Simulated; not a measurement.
# RbAl3As: a trial structure relaxed, part 2 of 3

Aim: relax a trial structure of RbAl3As and see where it ends.

DFT PBE, scalar-relativistic, plane waves, PAW.

### 3 Coarse relaxation

File input.yaml:

```yaml
crystal:
  lattice:
    - [4.94676357, 0.0, 0.0]
    - [0.0, 4.94676357, 0.0]
    - [0.0, 0.0, 4.94676357]
  atoms:
    - { symbol: Rb, position: [0.5, 0.5, 0.5] }
    - { symbol: Al, position: [0.0, 0.5, 0.5] }
    - { symbol: Al, position: [0.5, 0.0, 0.5] }
    - { symbol: Al, position: [0.5, 0.5, 0.0] }
    - { symbol: As, position: [0.0, 0.0, 0.0] }
basis:
  ecutwfc: 420
kpoints:
  mp_grid: { grid: [4, 4, 4] }
hamiltonian:
  xc: pbe
scf:
  occupations: { method: gaussian, width: 0.1 }
  lower_state_search: "off"
output:
  forces: true
  stress: true
  eigenvalues: true
relax:
  adjacent_minimum: "off"
  f_tol: 0.04
  max_steps: 70
  cell: { stress_tol: 0.4 }
```

The run is started by

```console
> dft run input.yaml --threads 1 --pin off --max-ram 2048MiB --backend cpu --events-out ev --progress --plain --runs-dir out
```

Log:

```text
Warning: RAYON_NUM_THREADS=1 ignored (pool sized by the plan → 1); use --threads N
Engine: dft, aarch64-unknown-linux-gnu
Pseudopotentials: kind: paw
Pseudopotential: Rb, paw, valence charge 9, recommended cutoff 420 eV (normal), Rb.paw
Pseudopotential: Al, paw, valence charge 3, recommended cutoff 420 eV (normal), Al.paw
Pseudopotential: As, paw, valence charge 15, recommended cutoff 420 eV (normal), As.paw
Functional definition: PBE
  parameter kappa = 0.804
  parameter beta = 0.06672455060314922
  exchange = pbe_x(kappa = kappa, mu = beta*pi^2/3)
  correlation = pbe_c(beta = beta)
Crystal: 5 atoms, lattice volume = 121.050 Å³
Basis set: ecut = 420 eV, 2373 PW (Γ), exchange–correlation on 72×72×72 points (8 copies of the dense FFT grid, shifted against one another)
Bands: 22, of which v1, the nominal top of the filled ones, is band 17 counted from 1 (16 counted from 0)
Symmetry: 48 space group operations
Space group: Pm-3m (ITA 221), of the structure as read, at distance tolerance 4.9e-5 Å
k-points: 10 of 64
Non-local potential: Rb, projectors of the file, l = 0: 3, l = 1: 2, l = 2: 2
Non-local potential: Al, projectors of the file, l = 0: 2, l = 1: 2, l = 2: 1
Non-local potential: As, projectors of the file, l = 0: 2, l = 1: 2, l = 2: 3, l = 3: 1
PAW form: soft (Blöchl's): semilocal exchange-correlation on the pseudo side does not see the compensation charge
PAW one-centre angular grid: Rb, 110 points (default); XC on 64 Gauss nodes
PAW one-centre angular grid: Al, 110 points (default); XC on 64 Gauss nodes
PAW one-centre angular grid: As, 590 points (default); XC on 64 Gauss nodes
Initial density: superposition of atomic densities (neutral atoms: chi_scale 0, normalization atom), corrected by the library's trained network
Initial wavefunctions: pseudopotential atomic-orbital guess
Functional: x = pbe(κ = 0.804, μ = 0.2195149727645171), c = pbe(β = 0.06672455060314922)
SCF iter   1: F=—  HF=-9725.209858 eV  |F-HF|=—  |Δ(HF+E_count)|=         —  Δρ=9.55e-3  dr2=3.40e-1  ethr=1.77e-3  ⟨swp⟩=6.8  Hψ=1259  notcnv=0
preconditioner: auto → Kerker (q_TF=auto, 2.197 Å⁻¹)  [metal: Δε(μ)=0.057 eV  Ē_g=8.245 eV  σ=0.100 eV  W_gap=0.31  n_scr=18 (ndim 8)  ℏωp=15.5 eV  f_vac=0.000  D(μ)=5.02/eV (n_scr^D=32)]
SCF iter   2: F=—  HF=-9725.140197 eV  |F-HF|=—  |Δ(HF+E_count)|=   6.97e-2  Δρ=5.30e-3  dr2=9.81e-2  ethr=1.03e-3  ⟨swp⟩=2.1  Hψ=323  notcnv=0  defer=3
SCF iter   3: F=—  HF=-9725.109911 eV  |F-HF|=—  |Δ(HF+E_count)|=   3.03e-2  Δρ=1.40e-3  dr2=4.50e-3  ethr=2.97e-4  ⟨swp⟩=2.8  Hψ=382  notcnv=0  defer=4
SCF iter   4: F=—  HF=-9725.109029 eV  |F-HF|=—  |Δ(HF+E_count)|=   8.81e-4  Δρ=2.03e-4  dr2=1.08e-4  ethr=1.36e-5  ⟨swp⟩=2.4  Hψ=297  notcnv=0  defer=4
SCF iter   5: F=—  HF=-9725.109029 eV  |F-HF|=—  |Δ(HF+E_count)|=   8.44e-8  Δρ=8.43e-5  dr2=1.93e-5  ethr=3.26e-7  ⟨swp⟩=2.0  Hψ=380  notcnv=0  defer=4
SCF iter   6: F=—  HF=-9725.109101 eV  |F-HF|=—  |Δ(HF+E_count)|=   7.18e-5  Δρ=3.76e-5  dr2=1.93e-6  ethr=5.85e-8  ⟨swp⟩=2.0  Hψ=368  notcnv=0  defer=7
SCF iter   7: F=—  HF=-9725.109102 eV  |F-HF|=—  |Δ(HF+E_count)|=   5.61e-7  Δρ=9.12e-6  dr2=2.24e-7  ethr=5.84e-9  ⟨swp⟩=2.4  Hψ=296  notcnv=0  defer=7
SCF iter   8: F=-9725.109102 eV  HF=-9725.109102 eV  |F-HF|=1.37e-9  |Δ(HF+E_count)|=   2.31e-8  Δρ=1.96e-6  dr2=9.76e-9  ethr=3.03e-10  ⟨swp⟩=8.0  Hψ=952  notcnv=0
SCF 1 converged in 8 iterations: F = -9725.109102 eV  dr2 = 9.76e-9
relax step   1: F+E_penalty+E_count = -9725.10910174 eV  Δ(F+E_penalty+E_count) = +0.000e0 eV  max|allowed force component| = 1.780e-29 eV/Å  Δτ_max = 0.0000 Å  P = +11.659 GPa  Ω = 121.050 Å³  (8 SCF iters, dr2 threshold 1.00e-7 eV, accepted)
Crystal: 5 atoms, lattice volume = 139.630 Å³
Basis set: ecut = 420 eV, 2777 PW (Γ), exchange–correlation on 72×72×72 points (8 copies of the dense FFT grid, shifted against one another)
Initial density: handed on by an earlier stage of this run
Initial wavefunctions: those handed on with the density
SCF iter   1: F=—  HF=-9726.389044 eV  |F-HF|=—  |Δ(HF+E_count)|=         —  Δρ=1.58e-2  dr2=1.46e0  ethr=3.10e-3  ⟨swp⟩=7.1  Hψ=1087  notcnv=0
preconditioner: auto → Kerker (q_TF=auto, 2.145 Å⁻¹)  [metal: Δε(μ)=0.069 eV  Ē_g=7.772 eV  σ=0.100 eV  W_gap=0.35  n_scr=26 (ndim 8)  ℏωp=14.4 eV  f_vac=0.000  D(μ)=2.33/eV (n_scr^D=18)]
SCF iter   2: F=—  HF=-9726.179659 eV  |F-HF|=—  |Δ(HF+E_count)|=   2.09e-1  Δρ=3.11e-3  dr2=4.20e-2  ethr=3.10e-3  ⟨swp⟩=2.0  Hψ=332  notcnv=0  defer=5
SCF iter   3: F=—  HF=-9726.167677 eV  |F-HF|=—  |Δ(HF+E_count)|=   1.20e-2  Δρ=2.01e-3  dr2=1.40e-2  ethr=1.27e-4  ⟨swp⟩=2.0  Hψ=317  notcnv=0  defer=7
SCF iter   4: F=—  HF=-9726.165585 eV  |F-HF|=—  |Δ(HF+E_count)|=   2.09e-3  Δρ=1.17e-3  dr2=2.95e-3  ethr=4.26e-5  ⟨swp⟩=2.7  Hψ=375  notcnv=0  defer=7
SCF iter   5: F=—  HF=-9726.165444 eV  |F-HF|=—  |Δ(HF+E_count)|=   1.41e-4  Δρ=2.63e-4  dr2=1.93e-4  ethr=8.93e-6  ⟨swp⟩=2.6  Hψ=350  notcnv=0  defer=7
SCF iter   6: F=—  HF=-9726.165605 eV  |F-HF|=—  |Δ(HF+E_count)|=   1.60e-4  Δρ=6.67e-5  dr2=1.45e-5  ethr=5.84e-7  ⟨swp⟩=2.0  Hψ=377  notcnv=0  defer=7
SCF iter   7: F=—  HF=-9726.165608 eV  |F-HF|=—  |Δ(HF+E_count)|=   3.44e-6  Δρ=1.71e-5  dr2=6.02e-7  ethr=4.39e-8  ⟨swp⟩=2.0  Hψ=279  notcnv=0  defer=7
SCF iter   8: F=-9726.165608 eV  HF=-9726.165608 eV  |F-HF|=3.98e-8  |Δ(HF+E_count)|=   3.07e-7  Δρ=3.80e-6  dr2=5.32e-8  ethr=1.52e-9  ⟨swp⟩=9.4  Hψ=1138  notcnv=0
SCF 2 converged in 8 iterations: F = -9726.165608 eV  dr2 = 5.32e-8
relax step   2: F+E_penalty+E_count = -9726.16560825 eV  Δ(F+E_penalty+E_count) = -1.057e0 eV  max|allowed force component| = 1.053e-29 eV/Å  Δτ_max = 0.0000 Å  P = +6.493 GPa  Ω = 139.630 Å³  energy of the carried Pulay correction = -2.417e-3 eV  (8 SCF iters, dr2 threshold 5.00e-7 eV, accepted)
Crystal: 5 atoms, lattice volume = 160.021 Å³
Basis set: ecut = 420 eV, 3119 PW (Γ), exchange–correlation on 72×72×72 points (8 copies of the dense FFT grid, shifted against one another)
SCF iter   1: F=—  HF=-9726.910728 eV  |F-HF|=—  |Δ(HF+E_count)|=         —  Δρ=1.29e-2  dr2=1.21e0  ethr=3.10e-3  ⟨swp⟩=7.6  Hψ=1130  notcnv=0
preconditioner: auto → Resta (q_TF=auto, 2.097 Å⁻¹)  ε∞=4.3  [insulator: Δε(μ)=0.265 eV  Ē_g=7.435 eV  σ=0.100 eV  W_gap=0.90  n_scr=26 (ndim 8)  ℏωp=13.5 eV  f_vac=0.000  D(μ)=1.14/eV (n_scr^D=0)  ε∞_Penn≈4.3]
SCF iter   2: F=—  HF=-9726.748873 eV  |F-HF|=—  |Δ(HF+E_count)|=   1.62e-1  Δρ=5.11e-3  dr2=1.77e-1  ethr=3.10e-3  ⟨swp⟩=1.4  Hψ=306  notcnv=0
SCF iter   3: F=—  HF=-9726.730682 eV  |F-HF|=—  |Δ(HF+E_count)|=   1.82e-2  Δρ=1.66e-3  dr2=1.52e-2  ethr=5.36e-4  ⟨swp⟩=2.0  Hψ=399  notcnv=0  defer=5
SCF iter   4: F=—  HF=-9726.727543 eV  |F-HF|=—  |Δ(HF+E_count)|=   3.14e-3  Δρ=6.44e-4  dr2=1.56e-3  ethr=4.62e-5  ⟨swp⟩=2.0  Hψ=291  notcnv=0  defer=5
SCF iter   5: F=—  HF=-9726.727618 eV  |F-HF|=—  |Δ(HF+E_count)|=   7.42e-5  Δρ=2.27e-4  dr2=3.06e-4  ethr=4.71e-6  ⟨swp⟩=2.0  Hψ=380  notcnv=0  defer=5
SCF iter   6: F=—  HF=-9726.727556 eV  |F-HF|=—  |Δ(HF+E_count)|=   6.14e-5  Δρ=2.91e-5  dr2=2.78e-6  ethr=9.28e-7  ⟨swp⟩=2.1  Hψ=367  notcnv=0  defer=6
SCF iter   7: F=—  HF=-9726.727558 eV  |F-HF|=—  |Δ(HF+E_count)|=   1.38e-6  Δρ=1.85e-5  dr2=2.08e-6  ethr=1.52e-9  ⟨swp⟩=9.7  Hψ=1207  notcnv=0
SCF iter   8: F=-9726.727557 eV  HF=-9726.727557 eV  |F-HF|=1.66e-7  |Δ(HF+E_count)|=   1.13e-7  Δρ=6.29e-6  dr2=2.13e-7  ethr=1.52e-9  ⟨swp⟩=3.4  Hψ=729  notcnv=0
SCF 3 converged in 8 iterations: F = -9726.727557 eV  dr2 = 2.13e-7
relax step   3: F+E_penalty+E_count = -9726.72755730 eV  Δ(F+E_penalty+E_count) = -5.619e-1 eV  max|allowed force component| = 1.033e-29 eV/Å  Δτ_max = 0.0000 Å  P = +2.873 GPa  Ω = 160.021 Å³  energy of the carried Pulay correction = -4.704e-3 eV  (8 SCF iters, dr2 threshold 5.00e-7 eV, accepted)
Crystal: 5 atoms, lattice volume = 180.920 Å³
Basis set: ecut = 420 eV, 3575 PW (Γ), exchange–correlation on 72×72×72 points (8 copies of the dense FFT grid, shifted against one another)
iter 1 solved again at ethr=2.93e-3 eV; its pass at ethr=3.10e-3 eV (dr2=9.67e-1 eV) is discarded
SCF iter   1: F=—  HF=-9727.062593 eV  |F-HF|=—  |Δ(HF+E_count)|=         —  Δρ=1.05e-2  dr2=9.65e-1  ethr=2.93e-3  ⟨swp⟩=1.0  Hψ=1383  notcnv=0
preconditioner: auto → Kerker (q_TF=auto, 2.055 Å⁻¹)  [metal: Δε(μ)=0.064 eV  Ē_g=4.484 eV  σ=0.100 eV  W_gap=0.33  n_scr=26 (ndim 8)  ℏωp=10.7 eV  f_vac=0.000  D(μ)=5.30/eV (n_scr^D=32)]
SCF iter   2: F=—  HF=-9726.973579 eV  |F-HF|=—  |Δ(HF+E_count)|=   8.90e-2  Δρ=4.99e-3  dr2=2.20e-1  ethr=2.92e-3  ⟨swp⟩=1.0  Hψ=220  notcnv=0
preconditioner: auto → Resta (q_TF=auto, 2.055 Å⁻¹)  ε∞=6.7  [insulator: Δε(μ)=0.144 eV  Ē_g=4.494 eV  σ=0.100 eV  W_gap=0.51  n_scr=26 (ndim 8)  ℏωp=10.7 eV  f_vac=0.000  D(μ)=5.76/eV (n_scr^D=32)  ε∞_Penn≈6.7]
SCF iter   3: F=—  HF=-9726.949654 eV  |F-HF|=—  |Δ(HF+E_count)|=   2.39e-2  Δρ=6.39e-4  dr2=1.53e-3  ethr=6.65e-4  ⟨swp⟩=1.6  Hψ=235  notcnv=0
SCF iter   4: F=—  HF=-9726.950239 eV  |F-HF|=—  |Δ(HF+E_count)|=   5.86e-4  Δρ=2.01e-4  dr2=2.41e-4  ethr=4.63e-6  ⟨swp⟩=2.0  Hψ=411  notcnv=0
SCF iter   5: F=—  HF=-9726.950008 eV  |F-HF|=—  |Δ(HF+E_count)|=   2.31e-4  Δρ=1.25e-4  dr2=1.34e-4  ethr=7.31e-7  ⟨swp⟩=2.0  Hψ=318  notcnv=0
SCF iter   6: F=—  HF=-9726.950000 eV  |F-HF|=—  |Δ(HF+E_count)|=   8.59e-6  Δρ=1.77e-5  dr2=1.43e-6  ethr=4.06e-7  ⟨swp⟩=1.6  Hψ=228  notcnv=0
SCF iter   7: F=-9726.950001 eV  HF=-9726.950001 eV  |F-HF|=8.12e-8  |Δ(HF+E_count)|=   1.63e-6  Δρ=8.49e-6  dr2=3.71e-7  ethr=1.52e-9  ⟨swp⟩=8.7  Hψ=1146  notcnv=0
SCF 4 converged in 7 iterations: F = -9726.950001 eV  dr2 = 3.71e-7
relax step   4: F+E_penalty+E_count = -9726.95000130 eV  Δ(F+E_penalty+E_count) = -2.224e-1 eV  max|allowed force component| = 3.399e-30 eV/Å  Δτ_max = 0.0000 Å  P = +0.706 GPa  Ω = 180.920 Å³  energy of the carried Pulay correction = -6.735e-3 eV  (7 SCF iters, dr2 threshold 5.00e-7 eV, accepted)
Crystal: 5 atoms, lattice volume = 191.658 Å³
Basis set: ecut = 420 eV, 3743 PW (Γ), exchange–correlation on 72×72×72 points (8 copies of the dense FFT grid, shifted against one another)
iter 1 solved again at ethr=7.36e-4 eV; its pass at ethr=3.10e-3 eV (dr2=2.43e-1 eV) is discarded
SCF iter   1: F=—  HF=-9726.994319 eV  |F-HF|=—  |Δ(HF+E_count)|=         —  Δρ=5.03e-3  dr2=2.43e-1  ethr=7.36e-4  ⟨swp⟩=1.0  Hψ=1273  notcnv=0
preconditioner: auto → Resta (q_TF=auto, 2.035 Å⁻¹)  ε∞=6.7  [insulator: Δε(μ)=0.114 eV  Ē_g=4.370 eV  σ=0.100 eV  W_gap=0.54  n_scr=26 (ndim 8)  ℏωp=10.4 eV  f_vac=0.000  D(μ)=4.71/eV (n_scr^D=26)  ε∞_Penn≈6.7]
SCF iter   2: F=—  HF=-9726.971102 eV  |F-HF|=—  |Δ(HF+E_count)|=   2.32e-2  Δρ=1.92e-3  dr2=3.13e-2  ethr=7.36e-4  ⟨swp⟩=1.2  Hψ=223  notcnv=0
SCF iter   3: F=—  HF=-9726.968138 eV  |F-HF|=—  |Δ(HF+E_count)|=   2.96e-3  Δρ=5.29e-4  dr2=6.29e-4  ethr=9.48e-5  ⟨swp⟩=2.0  Hψ=291  notcnv=0
SCF iter   4: F=—  HF=-9726.967180 eV  |F-HF|=—  |Δ(HF+E_count)|=   9.57e-4  Δρ=2.90e-4  dr2=2.20e-4  ethr=1.91e-6  ⟨swp⟩=2.1  Hψ=392  notcnv=0
SCF iter   5: F=—  HF=-9726.967233 eV  |F-HF|=—  |Δ(HF+E_count)|=   5.24e-5  Δρ=1.66e-4  dr2=1.26e-4  ethr=6.66e-7  ⟨swp⟩=3.0  Hψ=436  notcnv=0
SCF iter   6: F=—  HF=-9726.967144 eV  |F-HF|=—  |Δ(HF+E_count)|=   8.86e-5  Δρ=5.92e-5  dr2=1.14e-5  ethr=3.81e-7  ⟨swp⟩=2.0  Hψ=291  notcnv=0
SCF iter   7: F=—  HF=-9726.967124 eV  |F-HF|=—  |Δ(HF+E_count)|=   2.04e-5  Δρ=1.68e-5  dr2=9.02e-7  ethr=3.45e-8  ⟨swp⟩=2.0  Hψ=333  notcnv=0
SCF iter   8: F=-9726.967122 eV  HF=-9726.967122 eV  |F-HF|=3.62e-8  |Δ(HF+E_count)|=   1.66e-6  Δρ=1.98e-6  dr2=9.83e-9  ethr=1.52e-9  ⟨swp⟩=6.6  Hψ=1008  notcnv=0
SCF 5 converged in 8 iterations: F = -9726.967122 eV  dr2 = 9.83e-9
relax step   5: F+E_penalty+E_count = -9726.96712206 eV  Δ(F+E_penalty+E_count) = -1.712e-2 eV  max|allowed force component| = 1.012e-29 eV/Å  Δτ_max = 0.0000 Å  P = -0.148 GPa  Ω = 191.658 Å³  energy of the carried Pulay correction = -7.676e-3 eV  (8 SCF iters, dr2 threshold 5.00e-7 eV, accepted)
Basis set: ecut = 420 eV, 3743 PW (Γ), exchange–correlation on 80×80×80 points (8 copies of the dense FFT grid, shifted against one another)
Initial wavefunctions: pseudopotential atomic-orbital guess (no wavefunctions were taken with the density)
iter 1 solved again at ethr=2.28e-6 eV; its pass at ethr=3.10e-3 eV (dr2=7.54e-4 eV) is discarded
SCF iter   1: F=—  HF=-9727.036488 eV  |F-HF|=—  |Δ(HF+E_count)|=         —  Δρ=4.56e-4  dr2=4.28e-4  ethr=2.28e-6  ⟨swp⟩=3.0  Hψ=1759  notcnv=0
preconditioner: auto → Kerker (q_TF=auto, 2.035 Å⁻¹)  [metal: Δε(μ)=0.097 eV  Ē_g=4.334 eV  σ=0.100 eV  W_gap=0.47  n_scr=26 (ndim 8)  ℏωp=10.4 eV  f_vac=0.000  D(μ)=4.46/eV (n_scr^D=26)]
SCF iter   2: F=—  HF=-9727.036061 eV  |F-HF|=—  |Δ(HF+E_count)|=   4.27e-4  Δρ=3.24e-4  dr2=3.24e-4  ethr=1.30e-6  ⟨swp⟩=2.0  Hψ=382  notcnv=0
SCF iter   3: F=—  HF=-9727.036145 eV  |F-HF|=—  |Δ(HF+E_count)|=   8.42e-5  Δρ=1.44e-4  dr2=3.28e-5  ethr=9.83e-7  ⟨swp⟩=1.2  Hψ=223  notcnv=0
SCF iter   4: F=—  HF=-9727.036326 eV  |F-HF|=—  |Δ(HF+E_count)|=   1.81e-4  Δρ=3.02e-5  dr2=2.14e-6  ethr=9.94e-8  ⟨swp⟩=2.0  Hψ=252  notcnv=0
SCF iter   5: F=—  HF=-9727.036330 eV  |F-HF|=—  |Δ(HF+E_count)|=   3.48e-6  Δρ=3.07e-6  dr2=3.17e-8  ethr=6.49e-9  ⟨swp⟩=2.1  Hψ=374  notcnv=0
SCF iter   6: F=-9727.036330 eV  HF=-9727.036330 eV  |F-HF|=1.01e-9  |Δ(HF+E_count)|=   4.49e-9  Δρ=7.57e-7  dr2=2.15e-9  ethr=9.70e-12  ⟨swp⟩=5.1  Hψ=829  notcnv=0
SCF 6 converged in 6 iterations: F = -9727.036330 eV  dr2 = 2.15e-9
relax step   6: F+E_penalty+E_count = -9727.03632997 eV  Δ(F+E_penalty+E_count) = -6.921e-2 eV  max|allowed force component| = 1.659e-29 eV/Å  Δτ_max = 0.0000 Å  P = +0.317 GPa  Ω = 191.658 Å³  stress off target by 3.17e-1 GPa  SCF on the basis re-selected at this cell (its energy is not comparable with the rows above)  (6 SCF iters)
basis re-selected at this cell: Δ(F+E_penalty+E_count) = -6.921e-2 eV, ΔP = +0.465 GPa vs the last step (what re-selecting the basis moved, of the pressure what is left beyond the Pulay correction that the steps carried, after the strain that the cell walked since its last selection, with what the two solves' SCF thresholds leave and, on support functions, any second-order correction that the steps lacked; it is no measure of the basis error at this ecutwfc). The dense FFT grid was sized anew with the basis: this SCF ran on 40×40×40 points, the steps before it on 36×36×36, so part of this shift can come from that change (see relax.cell in the input reference). This SCF's stress stands 3.17e-1 GPa from its target on what of the cell is left free (relax.cell.stress_tol is 4.00e-1 GPa) and its largest allowed force component is 1.66e-29 eV/Å (relax.f_tol is 4.00e-2 eV/Å): within both
SCF converged after 6 iterations
Free energy (F): -9727.036330 eV
Harris-Foulkes:  -9727.036330 eV  (|F-HF|=1.01e-9)
Internal energy: -9727.014068 eV  (E = F + TS)
E sigma→0 (E₀):  -9727.025199 eV
Entropy (-TS):   -0.022262 eV (-4.452 meV/atom)
Fermi energy:    2.905868 eV
--- Per-component energies (eV) ---
  E_band       = -441.524128
  E_kinetic    = 343.067805
  E_local      = -3243.922622  (includes V_loc(G=0)·N_el)
  E_nonlocal   = -460.877309
  E_hartree    = 1510.007286
  E_xc         = -316.363035
  E_vxc        = -285.855261  (∫ρ·V_xc dr)
  E_paw        = -5853.591860  (= ΣΔE_a)
  E_vpaw       = 186.049599  (= ΣTr[D̂ρ^β])
  E_aug_tail   = 0.000002  (compensation charges beyond the density's cutoff)
  E_ewald      = -1705.334335
  E_smearing   = -0.022262  (= −TS)
  E_closure    = -0.000000  (closes the sum)
  Σ components = -9727.036330   (vs F -9727.036330, Δ=0.00e0)
--- Forces (eV/Å), atoms counted from 1 ---
  atom   1  Rb     0.00000000     0.00000000    -0.00000000
  atom   2  Al     0.00000000     0.00000000    -0.00000000
  atom   3  Al     0.00000000    -0.00000000    -0.00000000
  atom   4  Al     0.00000000    -0.00000000     0.00000000
  atom   5  As    -0.00000000    -0.00000000    -0.00000000
  max |Σ_I F_I| component: 2.22e-29 eV/Å
--- Stress (GPa, compression-positive) ---
        0.316725       0.000000       0.000000
        0.000000       0.316725       0.000000
        0.000000       0.000000       0.316725
  P = ⅓ Tr σ = 0.3167 GPa (3.167 kbar)
--- Band table (eV; the first three rows and the last of 10) ---
  k-point 0: bands = ["-32.5591", "-32.5591", "-32.5587", "-32.5587", "-32.5587", "-25.3906", "-9.8109", "-9.8109", "-9.8109", "-6.5420", "-2.4842", "-0.9299", "-0.9299", "1.7763", "1.7763", "1.7763", "4.4756", "4.4756", "4.4756", "4.9798", "4.9798", "4.9798"]
  k-point 1: bands = ["-32.5591", "-32.5591", "-32.5587", "-32.5587", "-32.5587", "-25.3901", "-9.8481", "-9.8096", "-9.8096", "-6.5129", "-2.3939", "-0.9072", "-0.8875", "1.8695", "1.8695", "2.2185", "3.7295", "4.0150", "4.0150", "4.3948", "4.4673", "4.4673"]
  k-point 2: bands = ["-32.5591", "-32.5591", "-32.5588", "-32.5587", "-32.5587", "-25.3897", "-9.8844", "-9.8083", "-9.8083", "-6.4837", "-2.3514", "-0.8431", "-0.7623", "1.9844", "1.9844", "2.8855", "3.1112", "3.5789", "3.5789", "3.9950", "4.2404", "4.3521"]
  k-point 9: bands = ["-32.5591", "-32.5591", "-32.5588", "-32.5588", "-32.5588", "-25.3878", "-9.8763", "-9.8763", "-9.8763", "-6.4356", "-0.6075", "-0.6075", "-0.6075", "0.8636", "0.8636", "0.8636", "1.6480", "3.7313", "3.7313", "4.4194", "4.4194", "4.4194"]
--- Relaxed structure (5 steps of the walk, 5 accepted, 1 SCFs on fresh bases) ---
  F+E_penalty+E_count = -9727.03632997 eV   max|allowed force component| = 1.659e-29 eV/Å   (the final SCF, on the basis selected at the relaxed cell)
  cell:  # Å, volume = 191.6581 Å³
    - [5.765571803890719, -3.775625161809144e-33, 7.703719777548943e-34]
    - [-4.289206480312406e-33, 5.765571803890719, 0.0]
    - [-2.5679065925163143e-34, 0.0, 5.765571803890719]
  atoms:
    - { symbol: Rb, position: [0.49999999999999994, 0.49999999999999994, 0.49999999999999994] }
    - { symbol: Al, position: [2.4333206918558914e-36, 0.49999999999999994, 0.49999999999999994] }
    - { symbol: Al, position: [0.49999999999999994, 1.8655458637286907e-36, 0.49999999999999994] }
    - { symbol: Al, position: [0.49999999999999994, 0.49999999999999994, 2.1088779329091083e-36] }
    - { symbol: As, position: [2.7577634507277446e-35, -2.3420711658612084e-36, -2.75776345072707e-36] }
```

Run time: 30 s. Hardware: 1 thread of Arm Neoverse N1, shared host; peak memory 0.47 GiB.

Step by step:

```csv
step,E - E(step 1) (eV/cell),largest force component (eV/Å),pressure (GPa),volume (Å³)
1,0.0000,0.0000,11.66,121.05
2,-1.0565,0.0000,6.49,139.63
3,-1.6185,0.0000,2.87,160.02
4,-1.8409,0.0000,0.71,180.92
5,-1.8580,0.0000,-0.15,191.66
6,-1.9272,0.0000,0.32,191.66
```

Step 1 is the start. Step 6 repeats the geometry before it on a plane-wave basis chosen anew for that cell, so its energy need not be comparable with the rows above.

|  | before | after | change |
| --- | --- | --- | --- |
| a (Å) | 4.947 | 5.766 | +16.6 % |
| b (Å) | 4.947 | 5.766 | +16.6 % |
| c (Å) | 4.947 | 5.766 | +16.6 % |
| volume (Å³/atom) | 24.21 | 38.33 | +58.3 % |
| shortest distance (Å) | 2.473 | 2.883 | +16.6 % |
| space group (0.01 Å) | Pm-3m | Pm-3m | same |

Forces and stress were held to the start's 48 operations: a distortion of lower symmetry was not tested.

[end of part 2 of 3]
